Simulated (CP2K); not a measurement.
# PM6 run of CH9BSSi (SMILES [BH3-][S+](C)[SiH3])

What is the vertical ionisation energy of CH9BSSi at PM6? 

The results are computed with CP2K 2026.2.

2 further runs of the same task are left out: 2 set aside as unsound or not needed.

## 1. The system as given

CH9BSSi: 13 atoms, total charge 0, spin state singlet. SMILES: `[BH3-][S+](C)[SiH3]`. Geometry: relaxed at GFN2-xTB.

Bond lengths: B1–S2 2.003 Å, S2–C3 1.822 Å, S2–Si4 2.190 Å, B1–H5 1.185 Å, B1–H6 1.190 Å, B1–H7 1.183 Å, C3–H8 1.085 Å, C3–H9 1.085 Å, C3–H10 1.085 Å, Si4–H11 1.457 Å, Si4–H12 1.461 Å, Si4–H13 1.452 Å. Some angles: B1–S2–C3 101.1°, B1–S2–Si4 101.5°, C3–S2–Si4 99.6°, S2–B1–H5 103.2°, S2–B1–H6 104.1°, S2–B1–H7 103.6°, S2–C3–H8 109.5°, S2–C3–H9 106.9°, S2–C3–H10 109.5°, S2–Si4–H11 109.0°.

## 2. Energy and gradient at PM6

The input, molecule.inp:

```
&GLOBAL
  PROJECT_NAME molecule
  RUN_TYPE ENERGY_FORCE
  PRINT_LEVEL MEDIUM
&END GLOBAL

&FORCE_EVAL
  METHOD Quickstep
  &DFT
    &QS
      METHOD PM6
      EPS_DEFAULT 1.0E-10
      &SE
        &COULOMB
          CUTOFF [angstrom] 50
          RC_RANGE [angstrom] 0
        &END COULOMB
        &EXCHANGE
          CUTOFF [angstrom] 50
          RC_RANGE [angstrom] 0
        &END EXCHANGE
      &END SE
    &END QS
    # no periodic images
    &POISSON
      PERIODIC NONE
      POISSON_SOLVER ANALYTIC
    &END POISSON
    # self-consistent field
    &SCF
      SCF_GUESS ATOMIC
      EPS_SCF 1.0E-07
      MAX_SCF 100
      ADDED_MOS 2
      &DIAGONALIZATION
        ALGORITHM STANDARD
      &END DIAGONALIZATION
      &MIXING
        METHOD DIRECT_P_MIXING
        ALPHA 0.4
      &END MIXING
    &END SCF
    # extra output
    &PRINT
      &MOMENTS
        PERIODIC F
        REFERENCE COM
        MAX_MOMENT 1
      &END MOMENTS
      &MO ON
        ENERGIES T
        OCCUPATION_NUMBERS T
        NDIGITS 6
        &EACH
          QS_SCF 0
        &END EACH
        ADD_LAST NUMERIC
      &END MO
      &HIRSHFELD OFF
      &END HIRSHFELD
    &END PRINT
  &END DFT
  &SUBSYS
    &CELL
      ABC 12.2 10.9 12.9
      PERIODIC NONE
    &END CELL
    &COORD
      B     -1.201620     0.642660     1.210510
      S      0.447130     0.835560     0.089210
      C      1.428520    -0.589190     0.660960
      Si    -0.239840     0.055310    -1.838090
      H     -1.934380     1.456580     0.757900
      H     -1.544460    -0.482610     1.029110
      H     -0.821770     0.875020     2.306630
      H      2.225670    -0.787850    -0.047730
      H      1.844960    -0.317800     1.625240
      H      0.781120    -1.452670     0.774170
      H     -0.945550    -1.200060    -1.616550
      H      1.008360    -0.164540    -2.564990
      H     -1.048150     1.129580    -2.386370
    &END COORD
    &TOPOLOGY
      &CENTER_COORDINATES
      &END CENTER_COORDINATES
    &END TOPOLOGY
  &END SUBSYS
  # extra output
  &PRINT
    &FORCES ON
    &END FORCES
  &END PRINT
&END FORCE_EVAL
```

Launch:

```sh
$ OMP_NUM_THREADS=1 cp2k.psmp -i molecule.inp > molecule.out 2>&1
```

Output:

```text
CP2K| version string:                                       CP2K version 2026.2
[...]
 GLOBAL| Method name                                                        CP2K
[...]
 GLOBAL| Run type                                                   ENERGY_FORCE
[...]
                             - Atoms:                                         13
[...]
                             - Spherical basis functions:                     35
[...]
 Number of electrons:                                                         26
[...]
     1 P_Mix/Diag. 0.40E+00    0.0     0.77009386       -13.8386443932 -1.38E+01
[...]
    27 DIIS/Diag.  0.56E-07    0.0     0.00000007       -20.1232334131 -3.55E-14
  *** SCF run converged in    27 steps ***
  Core-core repulsion energy [eV]:                           1500.04693337292292
  Core Hamiltonian energy [eV]:                              -806.71968656488718
  Two-electron integral energy [eV]:                        -2481.81655129643559
  Electronic energy [eV]:                                   -2047.62796221310509
  Total energy [eV]:                                         -547.58102884018206
  Atomic reference energy [eV]:                               547.34099126552053
  Heat of formation [kcal/mol]:                                -5.53539841050472
[...]
 SE_DIPOLE| Moment [Debye]         -2.91423040       1.84721826       3.88424241
 SE_DIPOLE| Derivative [a.u.]       0.00000000       0.00000000       0.00000000
 ENERGY| Total FORCE_EVAL ( QS ) energy [hartree]            -20.123233413145499
 FORCES| Atomic forces [hartree/bohr]
 FORCES|   Atom     x               y               z               |f|
 FORCES|      1  2.05624097E-02  4.17262019E-04 -1.61505456E-02   2.61500846E-02
 FORCES|      2 -2.11389038E-02 -3.52718928E-03  1.98630857E-02   2.92204807E-02
 FORCES|      3 -5.88870848E-03  1.33749937E-02 -7.79877777E-03   1.65646696E-02
 FORCES|      4  3.90990478E-03  1.91719805E-03  2.67097179E-03   5.10853149E-03
 FORCES|      5 -1.75329225E-03  3.47738802E-03 -1.05635850E-03   4.03511517E-03
 FORCES|      6 -1.21240026E-03 -8.18274181E-04  1.46383208E-03   2.06936981E-03
 FORCES|      7  9.52915299E-04  1.17872471E-03  3.81864381E-03   4.10846444E-03
 FORCES|      8  6.60590899E-03 -4.12483784E-03 -3.57808696E-04   7.79617521E-03
 FORCES|      9  4.42933267E-03 -1.50419371E-03  7.11214240E-03   8.51258810E-03
 FORCES|     10 -2.29669767E-04 -8.51254992E-03  3.61160789E-03   9.24986302E-03
 FORCES|     11 -4.36603208E-03 -5.56670200E-03 -1.54326924E-03   7.24100043E-03
 FORCES|     12  3.57918841E-03 -1.26989305E-03 -6.23032098E-03   7.29658259E-03
 FORCES|     13 -5.45065330E-03  4.95807344E-03 -5.40320286E-03   9.13710648E-03
[...]
```

Wall time 1.3 s (1 thread of AMD EPYC 7R43 (Zen 3), shared host); peak memory 0.18 GiB.

## 3. The doublet cation, same level

The input, molecule.inp:

```
&GLOBAL
    PROJECT_NAME molecule
    RUN_TYPE ENERGY_FORCE
    PRINT_LEVEL MEDIUM
&END GLOBAL

&FORCE_EVAL
    METHOD Quickstep
    &DFT
        CHARGE 1
        MULTIPLICITY 2
        UNRESTRICTED_KOHN_SHAM T
        &QS
            METHOD PM6
            EPS_DEFAULT 1.0E-10
            &SE
                &COULOMB
                    CUTOFF [angstrom] 50
                    RC_RANGE [angstrom] 0
                &END COULOMB
                &EXCHANGE
                    CUTOFF [angstrom] 50
                    RC_RANGE [angstrom] 0
                &END EXCHANGE
            &END SE
        &END QS
        &POISSON
            PERIODIC NONE
            POISSON_SOLVER ANALYTIC
        &END POISSON
        &SCF
            SCF_GUESS ATOMIC
            EPS_SCF 1.0E-07
            MAX_SCF 80
            ADDED_MOS 2
            &DIAGONALIZATION
                ALGORITHM STANDARD
            &END DIAGONALIZATION
            &MIXING
                METHOD DIRECT_P_MIXING
                ALPHA 0.4
            &END MIXING
        &END SCF
        &PRINT
            &MOMENTS
                PERIODIC F
                REFERENCE COM
                MAX_MOMENT 1
            &END MOMENTS
            &MO ON
                ENERGIES T
                OCCUPATION_NUMBERS T
                NDIGITS 6
                &EACH
                    QS_SCF 0
                &END EACH
                ADD_LAST NUMERIC
            &END MO
            &HIRSHFELD OFF
            &END HIRSHFELD
        &END PRINT
    &END DFT
    &SUBSYS
        &CELL
            ABC 12.2 10.9 12.9
            PERIODIC NONE
        &END CELL
        &COORD
            B     -1.201620     0.642660     1.210510
            S      0.447130     0.835560     0.089210
            C      1.428520    -0.589190     0.660960
            Si    -0.239840     0.055310    -1.838090
            H     -1.934380     1.456580     0.757900
            H     -1.544460    -0.482610     1.029110
            H     -0.821770     0.875020     2.306630
            H      2.225670    -0.787850    -0.047730
            H      1.844960    -0.317800     1.625240
            H      0.781120    -1.452670     0.774170
            H     -0.945550    -1.200060    -1.616550
            H      1.008360    -0.164540    -2.564990
            H     -1.048150     1.129580    -2.386370
        &END COORD
        &TOPOLOGY
            &CENTER_COORDINATES
            &END CENTER_COORDINATES
        &END TOPOLOGY
    &END SUBSYS
    &PRINT
        &FORCES ON
        &END FORCES
    &END PRINT
&END FORCE_EVAL
```

Launch:

```sh
$ OMP_NUM_THREADS=1 cp2k.psmp molecule.inp > molecule.out
```

Output:

```text
CP2K| version string:                                       CP2K version 2026.2
[...]
 GLOBAL| Method name                                                        CP2K
[...]
 GLOBAL| Run type                                                   ENERGY_FORCE
[...]
                             - Atoms:                                         13
[...]
                             - Spherical basis functions:                     35
[...]
 Number of electrons:                                                         13
[...]
     1 P_Mix/Diag. 0.40E+00    0.0     0.37880542       -13.5835526946 -1.36E+01
[...]
    37 DIIS/Diag.  0.19E-06    0.0     0.00000007       -19.7876106273 -2.49E-13
  *** SCF run converged in    37 steps ***
  Core-core repulsion energy [eV]:                           1500.04693337292292
  Core Hamiltonian energy [eV]:                              -779.20693864229156
  Two-electron integral energy [eV]:                        -2518.57652623027116
  Electronic energy [eV]:                                   -2038.49520175742691
  Total energy [eV]:                                         -538.44826838450410
  Atomic reference energy [eV]:                               547.34099126552053
  Heat of formation [kcal/mol]:                               205.07107760124364
[...]
 SE_DIPOLE| Moment [Debye]         -2.83703604       0.37693702       2.06267176
 SE_DIPOLE| Derivative [a.u.]       0.00000000       0.00000000       0.00000000
 ENERGY| Total FORCE_EVAL ( QS ) energy [hartree]            -19.787610627335695
 FORCES| Atomic forces [hartree/bohr]
 FORCES|   Atom     x               y               z               |f|
 FORCES|      1  3.51523705E-02  2.81646757E-02 -2.31607200E-02   5.06493540E-02
 FORCES|      2 -3.86226918E-02 -3.88376216E-02  4.59908126E-02   7.15208222E-02
 FORCES|      3 -1.37306806E-02  4.28033306E-02 -1.70554853E-02   4.80785428E-02
 FORCES|      4 -1.83756768E-03 -2.16082623E-03 -3.59419594E-02   3.60537137E-02
 FORCES|      5 -2.52992033E-03  5.27464512E-03 -1.70774439E-03   6.09415859E-03
 FORCES|      6  6.20379193E-03 -1.08173848E-02 -2.04209917E-03   1.26361789E-02
 FORCES|      7 -1.20375949E-03 -2.70282246E-03  9.43718876E-03   9.89013741E-03
 FORCES|      8  1.11805125E-02 -8.08922462E-03 -1.12864936E-03   1.38460559E-02
 FORCES|      9  8.26042633E-03 -5.08223717E-03  1.23051291E-02   1.56678008E-02
 FORCES|     10 -1.64880141E-03 -1.23627987E-02  4.82639061E-03   1.33735330E-02
 FORCES|     11 -2.38547776E-03 -3.66050806E-03  7.75387295E-03   8.90013310E-03
 FORCES|     12  5.38211900E-03  4.73346316E-04 -1.87991933E-04   5.40616339E-03
 FORCES|     13 -4.22032114E-03  6.99742585E-03  9.11255505E-04   8.22225429E-03
[...]
```

Wall time 1.4 s (1 thread of AMD EPYC 7R43 (Zen 3), shared host); peak memory 0.18 GiB.

## 4. Results

At PM6:

| quantity | value |
| --- | --- |
| singlet CH9BSSi: total energy | -20.12323 Eh |
| singlet CH9BSSi: dipole moment | 5.20 D |
| singlet CH9BSSi: HOMO energy | -9.46 eV |
| singlet CH9BSSi: LUMO energy | -0.89 eV |
| singlet CH9BSSi: HOMO–LUMO gap | 8.56 eV |
| singlet CH9BSSi: heat of formation at this unrelaxed shape | -5.5 kcal/mol |
| singlet CH9BSSi: largest force on an atom | 1.503 eV/Å |
| doublet cation: total energy | -19.78761 Eh |
| doublet cation: HOMO energy (highest over α and β) | -15.23 eV |
| doublet cation: LUMO energy (lowest over α and β) | -8.80 eV |
| doublet cation: heat of formation at this unrelaxed shape | 205.1 kcal/mol |
| doublet cation: largest force on an atom | 3.678 eV/Å |
| vertical ionisation energy (to the doublet cation) | 9.133 eV |

What this shows: The vertical ionisation energy comes to 9.13 eV (881 kJ/mol). The largest force (singlet CH9BSSi) is 1.50 eV/Å: the shape isn't a stationary point for this species at this level.
